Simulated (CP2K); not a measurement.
**CH6AlIOSi (SMILES [SiH3]C[O][AlH][I]): GFN2-xTB**

What is the energy difference between two shapes of CH6AlIOSi at GFN2-xTB? 

The calculation is run with CP2K 2026.2.

2 further runs of the same task are left out: 1 that didn't finish, 1 set aside as unsound or not needed.

## Step 1: The system as given

The species is CH6AlIOSi (11 atoms), meant as a singlet with charge 0. SMILES: `[SiH3]C[O][AlH][I]`. Geometry: a rough force-field guess. This is one conformer, not always the lowest.

Bond lengths: Si1–C2 1.823 Å, C2–O3 1.377 Å, O3–Al4 1.863 Å, Al4–I5 2.562 Å, Si1–H6 1.458 Å, Si1–H7 1.489 Å, Si1–H8 1.503 Å, C2–H9 1.127 Å, C2–H10 1.089 Å, Al4–H11 1.635 Å. Some angles: Si1–C2–O3 109.4°, C2–O3–Al4 115.8°, O3–Al4–I5 120.3°, Si1–C2–H9 111.6°, Si1–C2–H10 107.5°, O3–C2–H9 111.9°, O3–C2–H10 107.7°, C2–Si1–H6 113.8°, C2–Si1–H7 110.1°, C2–Si1–H8 111.5°.

## Step 2: The energy at GFN2-xTB

File gas.inp:

```
&GLOBAL
    PROJECT gas
    RUN_TYPE ENERGY
    PRINT_LEVEL MEDIUM
&END GLOBAL

&FORCE_EVAL
    METHOD QS
    &DFT
        CHARGE 0
        MULTIPLICITY 1
        &QS
            METHOD XTB
            EPS_DEFAULT 1.0E-10
            &XTB
                GFN_TYPE TBLITE
                &TBLITE
                    METHOD GFN2
                &END TBLITE
                CHECK_ATOMIC_CHARGES F
            &END XTB
        &END QS
        &POISSON
            PERIODIC NONE
            POISSON_SOLVER ANALYTIC
        &END POISSON
        &SCF
            SCF_GUESS ATOMIC
            EPS_SCF 1.0E-06
            MAX_SCF 150
            ADDED_MOS 4
            &DIAGONALIZATION
                ALGORITHM STANDARD
            &END DIAGONALIZATION
            &MIXING
                METHOD DIRECT_P_MIXING
                ALPHA 0.4
            &END MIXING
        &END SCF
        &PRINT
            &MOMENTS
                PERIODIC F
                REFERENCE COM
                MAX_MOMENT 1
            &END MOMENTS
            &MO ON
                ENERGIES T
                OCCUPATION_NUMBERS T
                NDIGITS 6
                &EACH
                    QS_SCF 0
                &END EACH
                ADD_LAST NUMERIC
            &END MO
            &HIRSHFELD OFF
            &END HIRSHFELD
        &END PRINT
    &END DFT
    &SUBSYS
        &CELL
            ABC [angstrom] 12.7 13.7 15.3
            PERIODIC NONE
        &END CELL
        &COORD
            Si    -0.449800     0.721500    -1.349500
            C     -0.138600    -0.884300    -0.543600
            O      1.048300    -0.823200     0.152400
            Al     0.908200    -0.386300     1.958100
            I      0.846900     2.067100     2.694800
            H      0.638400     1.167500    -2.211600
            H     -1.682300     0.646400    -2.182200
            H     -0.674000     1.810700    -0.338300
            H     -0.998200    -1.190900     0.117300
            H     -0.022900    -1.628200    -1.330900
            H      0.589500    -1.557300     3.053900
        &END COORD
        &TOPOLOGY
            &CENTER_COORDINATES
            &END CENTER_COORDINATES
        &END TOPOLOGY
    &END SUBSYS
&END FORCE_EVAL
```

The run is started by

```console
OMP_NUM_THREADS=1 cp2k.psmp gas.inp > gas.out
```

Output:

```text
CP2K| version string:                                       CP2K version 2026.2
 CP2K| Input file name                                                   gas.inp

 GLOBAL| Basis set file name                                           BASIS_SET
 GLOBAL| Potential file name                                           POTENTIAL
 GLOBAL| Coordinate file name                                      __STD_INPUT__
 GLOBAL| Method name                                                        CP2K
 GLOBAL| Project name                                                        gas
 GLOBAL| Run type                                                         ENERGY
 GLOBAL| FFT library                                                       FFTW3
 GLOBAL| Diagonalization library                                       ScaLAPACK
 GLOBAL| Global print level                                               MEDIUM
 GLOBAL| Total number of message passing processes                             1
 GLOBAL| Number of threads for this process                                    1
 GLOBAL| CPU model name           Intel(R) Xeon(R) Platinum 8259CL CPU @ 2.50GHz

 CELL| Volume [angstrom^3]:                                          2662.047000
 CELL| Vector a [angstrom]:      12.700     0.000     0.000   |a| =    12.700000
 CELL| Vector b [angstrom]:       0.000    13.700     0.000   |b| =    13.700000
 CELL| Vector c [angstrom]:       0.000     0.000    15.300   |c| =    15.300000
 CELL| Angle (b,c), alpha [degree]:                                    90.000000
 CELL| Angle (a,c), beta  [degree]:                                    90.000000
 CELL| Angle (a,b), gamma [degree]:                                    90.000000
 CELL| Numerically orthorhombic:                                             YES
 CELL| Periodicity                                                          NONE

 GENERATE|  Preliminary Number of Bonds generated:                             0
 GENERATE|  Achieved consistency in connectivity generation.

                  #####   #####        #     #   #     #       #
                 #     # #     #      #    ##### #     #   # #####  ####
                 #     # #           #       #   ###   #       #   #    #
                 #     #  #####     #        #   #  #  #   #   #   ######
                 #   # #       #   #         #   #   # #   #   #   #
                 #    #  #     #  #          #   #  #  # # #   #    #   #
                  #### #  #####  #           #   ###   ##  #   #     ###

                                   GFN2-xTB
                                 Version 0.0

 xTB| Parameter file                                             xTB1_parameters
 xTB| Basis expansion STO-NG                                                   6
 xTB| Basis expansion STO-NG for Hydrogen                                      4
 xTB| Repulsive pair potential accuracy                               0.1000E-09
 xTB| Repulsive enhancement factor                                      0.000000
 xTB| Halogen interaction potential                                            T
 xTB| Halogen interaction potential cutoff radius                         20.000
 xTB| Nonbonded interactions                                                   F
 xTB| vdW potential type:                                              DFTD3(BJ)
 xTB| D3 Dispersion: Parameter                                         dftd3.dat
 xTB| Huckel constants ks kp kd                        1.850     2.250     2.000
 xTB| Huckel constants ksp k2sh                                  2.080     2.850
 xTB| Mataga-Nishimoto exponent                                            2.000
 xTB| Repulsion potential exponent                                         1.500
 xTB| Coordination number scaling kcn(s) kcn(p) kc     0.006    -0.003    -0.005
 xTB| Electronegativity scaling                                           -0.007
 xTB| Halogen potential scaling kxr kx2                          1.300     0.440
 xTB| SCC mixer:                                                       AUTO
 xTB| tblite accuracy:                                                 1.000E+00
 xTB| tblite SCC mixer damping:                                            0.400
 xTB| tblite SCC mixer iterations:                                           250
 xTB| tblite SCC mixer memory:                                               250
 xTB| tblite SCC mixer solver:                                         GVD
 xTB| tblite SCC mixer omega0:                                         1.000E-02
 xTB| tblite SCC mixer min weight:                                     1.000E+00
 xTB| tblite SCC mixer max weight:                                     1.000E+05
 xTB| tblite SCC mixer weight factor:                                  1.000E-02

 ATOMIC KIND INFORMATION

  1. Atomic kind: Si                                    Number of atoms:       1

     Orbital Basis Set                                                 Si_STO-4G

       Number of orbital shell sets:                                           3
       Number of orbital shells:                                               3
       Number of primitive Cartesian functions:                               11
       Number of Cartesian basis functions:                                   10
       Number of spherical basis functions:                                    9
       Norm type:                                                              3

     AE Potential information for                                        Silicon
       Gaussian exponent of the core charge distribution:               1.623245
       Electronic configuration (s p d ...):                       2   2   0   0

[... 132 lines left out ...]
 POISSON| Solver                                                        ANALYTIC
 POISSON| Periodicity                                                       NONE

 Extrapolation method: initial_guess

 Number of electrons:                                                         30
 Number of occupied orbitals:                                                 15
 Number of molecular orbitals:                                                41

 Number of orbital functions:                                                 41
 Number of independent orbital functions:                                     41

 SCF WAVEFUNCTION OPTIMIZATION

  Step     Update method      Time    Convergence         Total energy    Change
  ------------------------------------------------------------------------------
     1 TBLite/Diag 0.40E+00    0.0     2.00037807        -9.8892072713 -9.89E+00
     2 TBLite/Diag 0.40E+00    0.0     1.93491732       -14.5606337357 -4.67E+00
     3 TBLite/Diag 0.40E+00    0.0     0.35092424       -15.4787576780 -9.18E-01
     4 TBLite/Diag 0.40E+00    0.0     0.38403744       -15.9092500079 -4.30E-01
     5 TBLite/Diag 0.40E+00    0.0     0.09801881       -15.8740152056  3.52E-02
     6 TBLite/Diag 0.40E+00    0.0     0.03096241       -15.8932901419 -1.93E-02
     7 TBLite/Diag 0.40E+00    0.0     0.08244525       -15.9422115097 -4.89E-02
     8 TBLite/Diag 0.40E+00    0.0     0.09898786       -15.9668182354 -2.46E-02
     9 TBLite/Diag 0.40E+00    0.0     0.01333437       -15.9664769844  3.41E-04
    10 TBLite/Diag 0.40E+00    0.0     0.01530186       -15.9670186610 -5.42E-04
    11 TBLite/Diag 0.40E+00    0.0     0.00500059       -15.9669842572  3.44E-05
    12 TBLite/Diag 0.40E+00    0.0     0.00701703       -15.9669980913 -1.38E-05
    13 TBLite/Diag 0.40E+00    0.0     0.00290560       -15.9670248436 -2.68E-05
    14 TBLite/Diag 0.40E+00    0.0     0.00061922       -15.9670228087  2.03E-06
    15 TBLite/Diag 0.40E+00    0.0     0.00158174       -15.9670259863 -3.18E-06
    16 TBLite/Diag 0.40E+00    0.0     0.00067683       -15.9670264968 -5.11E-07
    17 TBLite/Diag 0.40E+00    0.0     0.00026175       -15.9670267191 -2.22E-07
    18 TBLite/Diag 0.40E+00    0.0     0.00002278       -15.9670267194 -3.16E-10
    19 TBLite/Diag 0.40E+00    0.0     0.00000991       -15.9670267195 -1.03E-10
    20 TBLite/Diag 0.40E+00    0.0     0.00000353       -15.9670267195 -8.12E-13
    21 TBLite/Diag 0.40E+00    0.0     0.00000148       -15.9670267195  6.95E-12
    22 TBLite/Diag 0.40E+00    0.0     0.00000230       -15.9670267195 -9.01E-12
    23 TBLite/Diag 0.40E+00    0.0     0.00000040       -15.9670267195 -5.60E-13

  *** SCF run converged in    23 steps ***

  Core Hamiltonian energy:                                    -16.11061597909232
  Repulsive potential energy:                                   0.09976637121642
  Electrostatic energy:                                         0.05227792639970
  Self-consistent dispersion energy:                           -0.00847065067924
  Non-self consistent dispersion energy:                        0.00001561263558
  Correction for halogen bonding:                               0.00000000000000
  Electronic entropic energy:                                  -0.00000000000000
  Fermi energy:                                                -0.31427607968571

  Total energy:                                               -15.96702671951985
  Total energy (extrapolated to T->0):                        -15.96702671951985

 MULLIKEN POPULATION ANALYSIS

  # Atom   Element   Kind        Atomic population                    Net charge
       1     Si         1                 3.541832                      0.458168
       2     C          2                 3.985325                      0.014675
       3     O          3                 6.410042                     -0.410042
[... 7 lines of this table left out ...]
      11     H          6                 1.112729                     -0.112729
 # Total charge                          30.000000                     -0.000000

 TB_DIPOLE| Dipole type                                             non-periodic
 TB_DIPOLE| Ref. Point [Bohr]      13.75600051      14.69595121      16.72138246
 TB_DIPOLE| Moment [a.u.]          -0.37110429       0.11200855      -0.31146234
 TB_DIPOLE| Moment [Debye]         -0.94325293       0.28469730      -0.79165823
 TB_DIPOLE| Derivative [a.u.]       0.00000000       0.00000000       0.00000000

 MO| EIGENVALUES AND OCCUPATION NUMBERS
 MO|
 MO|  Index      Eigenvalue [a.u.]        Eigenvalue [eV]             Occupation
 MO|      1              -0.749651             -20.399052               2.000000
 MO|      2              -0.746237             -20.306128               2.000000
 MO|      3              -0.692421             -18.841733               2.000000
[... 37 lines of this table left out ...]
 MO|     41               1.068063              29.063480               0.000000
 MO| Sum:                                                              30.000000
 MO| E(Fermi):           -0.314276 a.u.         -8.551887 eV
 MO| Band gap:            0.117406 a.u.          3.194776 eV

 ENERGY| Total FORCE_EVAL ( QS ) energy [hartree]            -15.967026719519854

 MEMORY| Estimated peak process memory [MiB]                                 189

 -------------------------------------------------------------------------------
 ----                             MULTIGRID INFO                            ----
 -------------------------------------------------------------------------------
 total grid count     :          2756              cutoff [a.u.]            1.00

 -------------------------------------------------------------------------------
 -                                                                             -
 -                                T I M I N G                                  -
 -                                                                             -
 -------------------------------------------------------------------------------
 SUBROUTINE                       CALLS  ASD         SELF TIME        TOTAL TIME
                                MAXIMUM       AVERAGE  MAXIMUM  AVERAGE  MAXIMUM
 CP2K                                 1  1.0    0.009    0.009    0.224    0.224
 qs_energies                          1  2.0    0.000    0.000    0.199    0.199
 scf_env_do_scf                       1  3.0    0.000    0.000    0.185    0.185
 scf_env_do_scf_inner_loop           23  4.0    0.018    0.018    0.185    0.185
 qs_scf_new_mos                      23  5.0    0.001    0.001    0.129    0.129
 calculate_dm_sparse                 24  6.0    0.000    0.000    0.061    0.061
 cp_dbcsr_plus_fm_fm_t               24  7.0    0.001    0.001    0.061    0.061
 dbcsr_multiply_generic              24  8.0    0.002    0.002    0.042    0.042
 copy_dbcsr_to_fm                    47  6.4    0.002    0.002    0.034    0.034
 dbcsr_complete_redistribute         95  8.2    0.014    0.014    0.030    0.030
 qs_ks_update_qs_env                 23  5.0    0.000    0.000    0.029    0.029
 rebuild_ks_matrix                   23  6.0    0.000    0.000    0.028    0.028
 build_tblite_ks_matrix              23  7.0    0.026    0.026    0.028    0.028
 eigensolver                         24  6.0    0.002    0.002    0.027    0.027
 make_m2s                            48  9.0    0.001    0.001    0.024    0.024
 -------------------------------------------------------------------------------

 -------------------------------------------------------------------------------
```

Wall time 1.6 s (1 thread of Intel Xeon Platinum 8259CL at 2.50GHz (Skylake/Cascade Lake), shared host); peak memory 0.19 GiB.

(Part 1 of 2 ends here.)
